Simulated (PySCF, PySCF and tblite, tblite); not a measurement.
# C6H11OS+: a path driven as rotation about a bond, and NMR exchange, part 2 of 2

PySCF and tblite. Atoms count from 0.

## Step 8: Shieldings, end: PBE0/pcSseg-1

The job: settings as JSON, then the geometry in Å.

```
{"job": {"kind": "nmr", "xc": "PBE0", "basis": "pcSseg-1", "pop": false}, "charge": 1, "multiplicity": 1}
C      2.984238    -0.674761     0.227256
S      1.344856    -1.434927     0.080469
C      0.251667     0.077972    -0.158656
C      0.557099    -0.281160    -1.474984
O      0.660260    -0.463071    -2.598483
C     -1.215108    -0.083608     0.303234
C     -1.237669    -0.180343     1.821830
C     -2.005081     1.115572    -0.209457
H      3.674400    -1.495960     0.407179
H      2.998685     0.001469     1.077132
H      3.265966    -0.166984    -0.690042
H      0.701023     0.993549     0.225259
H     -1.620079    -1.003936    -0.126767
H     -2.261669    -0.322868     2.155036
H     -0.652388    -1.026102     2.174244
H     -0.857163     0.730820     2.276524
H     -1.628520     2.043483     0.214027
H     -3.044545     1.008309     0.088183
H     -1.971854     1.183673    -1.293838
```

Standard output:

```text
coarse grid: 16048 points
cycle   1  E = -707.6009774089  dE =  1.378e+00  |g| = 8.172e-01  |ddm| = 3.859e+00
cycle   2  E = -706.9935284586  dE =  6.074e-01  |g| = 1.982e+00  |ddm| = 2.063e+00
cycle   3  E = -707.7380164213  dE = -7.445e-01  |g| = 2.146e-01  |ddm| = 1.309e+00
cycle   4  E = -707.7481256819  dE = -1.011e-02  |g| = 8.508e-02  |ddm| = 2.961e-01
cycle   5  E = -707.7496851559  dE = -1.559e-03  |g| = 2.287e-02  |ddm| = 9.964e-02
cycle   6  E = -707.7498078091  dE = -1.227e-04  |g| = 6.603e-03  |ddm| = 3.120e-02
cycle   7  E = -707.7498192046  dE = -1.140e-05  |g| = 2.002e-03  |ddm| = 9.573e-03
cycle   8  E = -707.7498201824  dE = -9.778e-07  |g| = 4.819e-04  |ddm| = 2.298e-03
final grid: 149296 points
cycle   9  E = -707.8125611990  dE = -2.530e-05  |g| = 1.439e-02  |ddm| = 3.293e-02
cycle  10  E = -707.8124543943  dE =  1.068e-04  |g| = 2.758e-02  |ddm| = 2.722e-02
cycle  11  E = -707.8126015240  dE = -1.471e-04  |g| = 4.239e-03  |ddm| = 1.842e-02
cycle  12  E = -707.8126052707  dE = -3.747e-06  |g| = 3.974e-04  |ddm| = 3.254e-03
cycle  13  E = -707.8126053063  dE = -3.554e-08  |g| = 1.926e-04  |ddm| = 7.527e-04
cycle  14  E = -707.8126053156  dE = -9.292e-09  |g| = 5.422e-05  |ddm| = 2.563e-04
cycle  15  E = -707.8126053163  dE = -7.387e-10  |g| = 1.242e-05  |ddm| = 7.500e-05
converged SCF energy = -707.8126053163

GIAO shielding tensors (ppm)
atom      isotropic    diamagn.    paramagn.     s11        s22        s33       span
  0 C      162.295     251.698     -89.403    136.843    156.650    193.391     56.548
  1 S      545.442    1057.443    -512.001    272.127    569.901    794.298    522.170
  2 C      152.444     257.517    -105.072    115.053    145.802    196.478     81.425
  3 C       21.645     263.162    -241.517    -97.310    -17.440    179.685    276.995
  4 O      -91.471     397.525    -488.996   -289.362   -148.979    163.929    453.291
  5 C      146.208     246.273    -100.065    125.380    148.389    164.855     39.475
  6 C      165.814     247.375     -81.561    151.611    157.007    188.825     37.214
  7 C      163.404     247.050     -83.646    149.454    153.030    187.728     38.273
  8 H       28.639      26.475       2.164     23.396     24.813     37.708     14.312
  9 H       28.880      29.302      -0.421     23.204     27.208     36.230     13.026
 10 H       28.941      28.582       0.359     23.531     27.023     36.268     12.737
 11 H       28.571      33.114      -4.543     23.812     28.571     33.331      9.519
 12 H       29.410      31.932      -2.522     25.976     28.288     33.966      7.991
 13 H       29.622      28.217       1.405     24.913     26.732     37.219     12.306
 14 H       29.621      29.887      -0.266     23.917     29.527     35.419     11.502
 15 H       30.619      29.985       0.633     27.190     27.991     36.676      9.486
 16 H       30.376      29.549       0.827     26.919     28.088     36.121      9.201
 17 H       29.568      27.906       1.662     24.733     26.657     37.316     12.583
 18 H       30.254      29.543       0.711     25.007     28.703     37.052     12.045
```

Run time: 30 s. Hardware: 1 thread of Intel Xeon Platinum 8488C, shared host; peak memory 0.91 GiB.

Key values: HOMO -12.80 eV, LUMO -7.00 eV.

## Step 9: The path in numbers

The job: settings as JSON, then the geometry in Å.

```
{"job": {"smiles": "CSC(C#[O+])C(C)C", "charge": 1, "mult": 1, "motion": "rotation", "what": "crowded single bond", "atoms": [2, 5], "drives": [{"terms": [["t", [1, 2, 5, 6], 0.1111111111111111], ["t", [1, 2, 5, 7], 0.1111111111111111], ["t", [1, 2, 5, 12], 0.1111111111111111], ["t", [3, 2, 5, 6], 0.1111111111111111], ["t", [3, 2, 5, 7], 0.1111111111111111], ["t", [3, 2, 5, 12], 0.1111111111111111], ["t", [11, 2, 5, 6], 0.1111111111111111], ["t", [11, 2, 5, 7], 0.1111111111111111], ["t", [11, 2, 5, 12], 0.1111111111111111]], "by": 120, "n": 8}], "study": "path", "level": {"kind": "nmr", "xc": "PBE0", "basis": "pcSseg-1"}, "fields": [270, 700, 900], "first": 1, "seed": 569, "kind": "path"}, "charge": 1, "multiplicity": 1}
C      2.922661     0.175321    -0.012182
S      1.442257    -0.360563     0.885172
C      0.127057    -0.193114    -0.455015
C      0.548069    -1.523737    -0.580650
O      0.745567    -2.623929    -0.822175
C     -1.296025     0.108574     0.054788
C     -1.710540    -0.864818     1.150228
C     -1.347172     1.551762     0.536666
H      3.735024     0.137092     0.710002
H      2.792139     1.197810    -0.354807
H      3.147628    -0.494110    -0.836796
H      0.434501     0.483221    -1.252667
H     -1.955549    -0.012212    -0.811857
H     -2.724989    -0.640701     1.467848
H     -1.690030    -1.894910     0.801180
H     -1.062037    -0.771042     2.019353
H     -0.677961     1.701942     1.380567
H     -2.356192     1.784319     0.864764
H     -1.084212     2.248346    -0.255044
```

Standard output:

```text
stationary points (kcal/mol above the start)
  n  kind          group   xTB      DFT    lowest mode
  0  minimum      C1       0.00     0.00      57.8
  1  saddle       C1       2.35     4.30     -52.2
  2  minimum      C1       0.02    -0.34      50.4

GFN2-xTB energies: T/K, barrier G, reaction G (kcal/mol), k forward, k back (1/s)
 150.00     2.60    -0.08   5.18e+08   3.91e+08
 200.00     2.71    -0.11   4.56e+09   3.44e+09
 250.00     2.84    -0.14   1.72e+10   1.29e+10
 298.15     2.97    -0.17   4.11e+10   3.09e+10
 350.00     3.13    -0.20   8.13e+10   6.12e+10
 400.00     3.28    -0.22   1.34e+11   1.01e+11
 500.00     3.62    -0.27   2.73e+11   2.07e+11

PBE0/pcSseg-1 + D3(BJ) energies: T/K, barrier G, reaction G (kcal/mol), k forward, k back (1/s)
 150.00     4.54    -0.45   7.66e+05   1.71e+05
 200.00     4.65    -0.48   3.44e+07   1.04e+07
 250.00     4.78    -0.50   3.45e+08   1.25e+08
 298.15     4.92    -0.53   1.55e+09   6.32e+08
 350.00     5.07    -0.56   4.98e+09   2.22e+09
 400.00     5.23    -0.59   1.16e+10   5.55e+09
 500.00     5.56    -0.64   3.86e+10   2.03e+10
```

Barriers by level (kcal/mol; entropies in cal/(mol K)). Zero-point and thermal terms come from xTB in every row. ΔG‡ leaves symmetry out; the rate counts one path; effective ΔG‡, where given, is the barrier that would give that rate by Eyring's equation alone:

| level | ΔE‡ | with zero-point | ΔH‡ | ΔS‡ | ΔG‡ (298 K) | ΔE of reaction | k at 298 K (1/s) | effective ΔG‡ |
| --- | --- | --- | --- | --- | --- | --- | --- | --- |
| GFN2-xTB | 2.35 | 2.40 | 1.84 | -3.8 | 2.97 | 0.02 | 4.1e+10 | 2.97 |
| PBE0/pcSseg-1 + D3(BJ) | 4.30 | 4.34 | 3.78 | -3.8 | 4.92 | -0.34 | 1.6e+09 | 4.92 |

Sites that the driver pairs across this motion, and where their lines would merge (no couplings; faster rotations or exchange between molecules can average them sooner):

| nucleus | sites: shielding (ppm) | proton frequency (MHz) | spread (Hz) | coalescence (K) | lines at 298 K |
| --- | --- | --- | --- | --- | --- |
| 17O | O4: -108.4; O4 (end): -91.5 | 900 | 2065 | 112 | – |
| 13C | C7: 167.1; C7 (end): 163.4 | 900 | 837 | 107 | – |
| 1H | H12: 28.48; H12 (end): 29.41 | 900 | 834 | 107 | – |
| 13C | C2: 148.9; C2 (end): 152.4 | 900 | 812 | 107 | – |
| 13C | C5: 149.4; C5 (end): 146.2 | 900 | 715 | 106 | – |
| 1H | H11: 28.07; H11 (end): 28.57 | 900 | 455 | 104 | – |
| 1H | H13, H14, H15: 30.39; H13, H14, H15 (end): 29.95 | 900 | 390 | 103 | – |
| 13C | C3: 20.5; C3 (end): 21.6 | 900 | 270 | 102 | – |

Rows that set an atom against itself at the end compare its shielding in the two forms.

Lines of quadrupolar nuclei are broad, so their coalescence could hardly be seen.

## Step 10: Outcome

What follows sums up all 2 parts.

| quantity | value |
| --- | --- |
| barrier (PBE0/pcSseg-1 + D3(BJ)) | ΔE‡ 4.3, ΔG‡(298 K) 4.9 kcal/mol |
| barrier (GFN2-xTB) | ΔE‡ 2.4 kcal/mol |
| rate at 298 K | 1.6e+09 s⁻¹ |
| end of the path | -0.3 kcal/mol from the start |

**Reading.** DFT puts the top 4.3 kcal/mol above the start (xTB: 2.4); the rate from the DFT barrier is 1.6e+09 s⁻¹ at 298 K. An error of 1.4 kcal/mol changes that rate tenfold. 
